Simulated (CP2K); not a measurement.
# SnNH3OF2 (SMILES [NH2][Sn]([OH])([F])[F]) at PM6

Aim: the vertical ionisation energy of SnNH3OF2 at PM6, from 2 runs. 

The calculation is run with CP2K 2026.2.

6 further runs of the same task are left out: 5 that didn't finish, 1 set aside as unsound or not needed.

### Step 1. The system as given

The species is SnNH3OF2 (8 atoms), meant as a singlet with charge 0. SMILES: `[NH2][Sn]([OH])([F])[F]`. The shape comes from GFN2-xTB, which is rough for such elements, and wasn't checked as a minimum. This is one conformer, not always the lowest.

Bond lengths: N1–Sn2 1.981 Å, Sn2–O3 1.888 Å, Sn2–F4 1.937 Å, Sn2–F5 1.921 Å, N1–H6 1.018 Å, N1–H7 1.017 Å, O3–H8 0.961 Å. Angles: N1–Sn2–O3 118.7°, N1–Sn2–F4 112.8°, N1–Sn2–F5 109.1°, O3–Sn2–F4 103.5°, O3–Sn2–F5 106.6°, F4–Sn2–F5 105.0°, Sn2–N1–H6 109.9°, Sn2–N1–H7 110.4°, Sn2–O3–H8 113.8°, H6–N1–H7 107.5°.

### Step 2. Energy and gradient at PM6

The input, molecule.inp:

```
&GLOBAL
   PROJECT molecule
   RUN_TYPE ENERGY_FORCE
   PRINT_LEVEL MEDIUM
&END GLOBAL

&FORCE_EVAL
   METHOD QS
   &DFT
      CHARGE 0
      MULTIPLICITY 1
      &QS
         METHOD PM6
         EPS_DEFAULT 1.0E-10
         &SE
            &COULOMB
               CUTOFF [angstrom] 50
               RC_RANGE [angstrom] 0
            &END COULOMB
            &EXCHANGE
               CUTOFF [angstrom] 50
               RC_RANGE [angstrom] 0
            &END EXCHANGE
         &END SE
      &END QS
      &POISSON
         PERIODIC NONE
         POISSON_SOLVER ANALYTIC
      &END POISSON
      &SCF
         SCF_GUESS ATOMIC
         EPS_SCF 1.0E-06
         MAX_SCF 30
         &OT ON
            MINIMIZER DIIS
            PRECONDITIONER FULL_SINGLE_INVERSE
         &END OT
         &OUTER_SCF
            EPS_SCF 1.0E-06
            MAX_SCF 8
         &END OUTER_SCF
      &END SCF
      &PRINT
         &MOMENTS
            PERIODIC F
            REFERENCE COM
            MAX_MOMENT 1
         &END MOMENTS
         &MO_CUBES
            NLUMO 3
            NHOMO -1
            WRITE_CUBE F
         &END MO_CUBES
         &HIRSHFELD OFF
         &END HIRSHFELD
      &END PRINT
   &END DFT
   &SUBSYS
      &CELL
         ABC [angstrom] 13 14.7 12.9
         PERIODIC NONE
      &END CELL
      &COORD
         UNIT bohr
         N     -0.7317775     3.0648901     0.1774453
         Sn     0.3070049    -0.5265344    -0.0167997
         O     -1.3630028    -2.9098948     2.0486332
         F     -0.0315584    -1.9235711    -3.3822129
         F      3.8444210    -0.7834805     0.7569487
         H      0.8181569     4.1993872     0.0805401
         H     -1.8710556     3.5150985    -1.3032874
         H     -0.9722074    -4.6359328     1.6387327
      &END COORD
      &TOPOLOGY
         &CENTER_COORDINATES
         &END CENTER_COORDINATES
      &END TOPOLOGY
   &END SUBSYS
   &PRINT
      &FORCES ON
      &END FORCES
   &END PRINT
&END FORCE_EVAL
```

Command:

```bash
$ OMP_NUM_THREADS=1 cp2k.psmp -i molecule.inp > molecule.out 2>&1
```

Standard output:

```text
CP2K| version string:                                       CP2K version 2026.2
[...]
 GLOBAL| Method name                                                        CP2K
[...]
 GLOBAL| Run type                                                   ENERGY_FORCE
[...]
                             - Atoms:                                          8
[...]
                             - Spherical basis functions:                     23
[...]
 Number of electrons:                                                         32
[...]
     1 OT DIIS     0.80E-01    0.0     0.27685490       -51.6470735120 -5.16E+01
[...]
    12 OT DIIS     0.80E-01    0.0     0.00000086       -56.2098571247 -2.05E-10
  *** SCF run converged in    12 steps ***
  Core-core repulsion energy [eV]:                           2093.16535894400977
  Core Hamiltonian energy [eV]:                             -2633.36749530091174
  Two-electron integral energy [eV]:                        -1978.69172477358120
  Electronic energy [eV]:                                   -3622.71335768770223
  Total energy [eV]:                                        -1529.54799874369246
  Atomic reference energy [eV]:                              1522.50423681718394
  Heat of formation [kcal/mol]:                              -162.43302169229750
[...]
 SE_DIPOLE| Moment [Debye]          0.73068933      -1.45081278       0.84770898
 SE_DIPOLE| Derivative [a.u.]       0.00000000       0.00000000       0.00000000
 *** WARNING in qs_scf_post_se.F:140 :: Printing of MO cube files not ***
 *** implemented for Semi-Empirical method.                           ***
 ENERGY| Total FORCE_EVAL ( QS ) energy [hartree]            -56.209857124799044
 FORCES| Atomic forces [hartree/bohr]
 FORCES|   Atom     x               y               z               |f|
 FORCES|      1  1.35745542E-02 -3.46764335E-02 -1.11771397E-02   3.88799693E-02
 FORCES|      2 -2.21701401E-02  3.33642885E-02  1.43070472E-02   4.25368365E-02
 FORCES|      3  2.62436350E-03 -8.87651625E-03 -4.04966790E-03   1.01034467E-02
 FORCES|      4 -2.48047217E-03 -5.06434477E-03 -1.57637413E-02   1.67420390E-02
 FORCES|      5  2.24013147E-02 -1.20228984E-03  4.64074450E-03   2.29085336E-02
 FORCES|      6 -3.15725651E-03  1.08766091E-02  2.09112348E-03   1.15170175E-02
 FORCES|      7 -3.96202414E-03  1.04439797E-02  1.38454430E-03   1.12557235E-02
 FORCES|      8 -6.83033945E-03 -4.86529309E-03  8.56708938E-03   1.19883124E-02
 FORCES| Sum     2.08166817E-17  3.67761377E-16 -4.85722573E-17
 FORCES| Total atomic force                                       3.71538731E-16
[...]
```

Wall time 0.93 s (1 thread of Arm Neoverse N1, shared host); peak memory 0.14 GiB.

### Step 3. The doublet cation at the same level

The input, mol.inp:

```
&GLOBAL
  PROJECT mol
  RUN_TYPE ENERGY_FORCE
  PRINT_LEVEL MEDIUM
&END GLOBAL

&FORCE_EVAL
  METHOD QUICKSTEP
  &DFT
    CHARGE 1
    MULTIPLICITY 2
    UNRESTRICTED_KOHN_SHAM T
    &QS
      METHOD PM6
      EPS_DEFAULT 1.0E-10
      &SE
        &COULOMB
          CUTOFF [angstrom] 50
          RC_RANGE [angstrom] 0
        &END COULOMB
        &EXCHANGE
          CUTOFF [angstrom] 50
          RC_RANGE [angstrom] 0
        &END EXCHANGE
      &END SE
    &END QS
    ! isolated system
    &POISSON
      PERIODIC NONE
      POISSON_SOLVER ANALYTIC
    &END POISSON
    &SCF
      SCF_GUESS ATOMIC
      EPS_SCF 1.0E-06
      MAX_SCF 30
      &OT
        MINIMIZER DIIS
        PRECONDITIONER FULL_SINGLE_INVERSE
      &END OT
      &OUTER_SCF
        EPS_SCF 1.0E-06
        MAX_SCF 8
      &END OUTER_SCF
    &END SCF
    &PRINT
      &MOMENTS
        PERIODIC F
        REFERENCE COM
        MAX_MOMENT 1
      &END MOMENTS
      &MO_CUBES
        NLUMO 1
        NHOMO -1
        WRITE_CUBE F
      &END MO_CUBES
      &HIRSHFELD OFF
      &END HIRSHFELD
    &END PRINT
  &END DFT
  ! structure
  &SUBSYS
    &CELL
      ABC 13 14.7 12.9
      PERIODIC NONE
    &END CELL
    &COORD
      UNIT bohr
      N     -0.7317775     3.0648901     0.1774453
      Sn     0.3070049    -0.5265344    -0.0167997
      O     -1.3630028    -2.9098948     2.0486332
      F     -0.0315584    -1.9235711    -3.3822129
      F      3.8444210    -0.7834805     0.7569487
      H      0.8181569     4.1993872     0.0805401
      H     -1.8710556     3.5150985    -1.3032874
      H     -0.9722074    -4.6359328     1.6387327
    &END COORD
    &TOPOLOGY
      &CENTER_COORDINATES
      &END CENTER_COORDINATES
    &END TOPOLOGY
  &END SUBSYS
  &PRINT
    &FORCES ON
    &END FORCES
  &END PRINT
&END FORCE_EVAL
```

Command:

```bash
$ OMP_NUM_THREADS=1 cp2k.psmp mol.inp > mol.out
```

Standard output:

```text
CP2K| version string:                                       CP2K version 2026.2
[...]
 GLOBAL| Method name                                                        CP2K
[...]
 GLOBAL| Run type                                                   ENERGY_FORCE
[...]
                             - Atoms:                                          8
[...]
                             - Spherical basis functions:                     23
[...]
 Number of electrons:                                                         16
[...]
     1 OT DIIS     0.80E-01    0.0     0.15301212       -51.1892810042 -5.12E+01
[...]
    23 OT DIIS     0.80E-01    0.0     0.00000089       -55.8258248262 -1.33E-10
  *** SCF run converged in    23 steps ***
  Core-core repulsion energy [eV]:                           2093.16535894400977
  Core Hamiltonian energy [eV]:                             -2574.80795627881798
  Two-electron integral energy [eV]:                        -2074.91070223783845
  Electronic energy [eV]:                                   -3612.26330739773721
  Total energy [eV]:                                        -1519.09794845372721
  Atomic reference energy [eV]:                              1522.50423681718394
  Heat of formation [kcal/mol]:                                78.55088195830639
[...]
 SE_DIPOLE| Moment [Debye]          2.85478951      -8.20934453       0.29785137
 SE_DIPOLE| Derivative [a.u.]       0.00000000       0.00000000       0.00000000
 *** WARNING in qs_scf_post_se.F:140 :: Printing of MO cube files not ***
 *** implemented for Semi-Empirical method.                           ***
 ENERGY| Total FORCE_EVAL ( QS ) energy [hartree]            -55.825824826288034
 FORCES| Atomic forces [hartree/bohr]
 FORCES|   Atom     x               y               z               |f|
 FORCES|      1  2.65170743E-02 -1.20949315E-02 -4.76723911E-02   5.58757503E-02
 FORCES|      2 -4.16499549E-03 -5.41407923E-02  2.35430370E-02   5.91848559E-02
 FORCES|      3  3.03909083E-03  1.26036021E-02 -6.91337131E-03   1.46929085E-02
 FORCES|      4 -3.81772404E-03  7.80668936E-03 -8.59947149E-03   1.22258057E-02
 FORCES|      5  1.21370096E-02  8.92869559E-03  2.69585943E-03   1.53067392E-02
 FORCES|      6 -3.32081602E-03  2.77784803E-02  2.00550087E-02   3.44220156E-02
 FORCES|      7 -2.40994913E-02  2.22881196E-02  9.15167377E-03   3.40778357E-02
 FORCES|      8 -6.29014796E-03 -1.31698632E-02  7.73965507E-03   1.65200944E-02
 FORCES| Sum    -1.24900090E-16  7.56339436E-16  6.17561557E-16
 FORCES| Total atomic force                                       9.84394053E-16
[...]
```

Run time: 1.6 s. Hardware: 1 thread of Arm Neoverse N1, shared host; peak memory 0.14 GiB.

### Step 4. What came out

At PM6:

```
                                                   quantity            value
                             singlet SnNH3OF2: total energy     -56.20986 Eh
                            singlet SnNH3OF2: dipole moment           1.83 D
singlet SnNH3OF2: heat of formation at this unrelaxed shape  -162.4 kcal/mol
                 singlet SnNH3OF2: largest force on an atom       2.187 eV/Å
                               doublet cation: total energy     -55.82582 Eh
  doublet cation: heat of formation at this unrelaxed shape    78.6 kcal/mol
                   doublet cation: largest force on an atom       3.043 eV/Å
         vertical ionisation energy (to the doublet cation)        10.450 eV
```

What this shows: The vertical ionisation energy comes to 10.45 eV (1008 kJ/mol). The largest force (singlet SnNH3OF2) is 2.19 eV/Å: the shape isn't a stationary point for this species at this level.
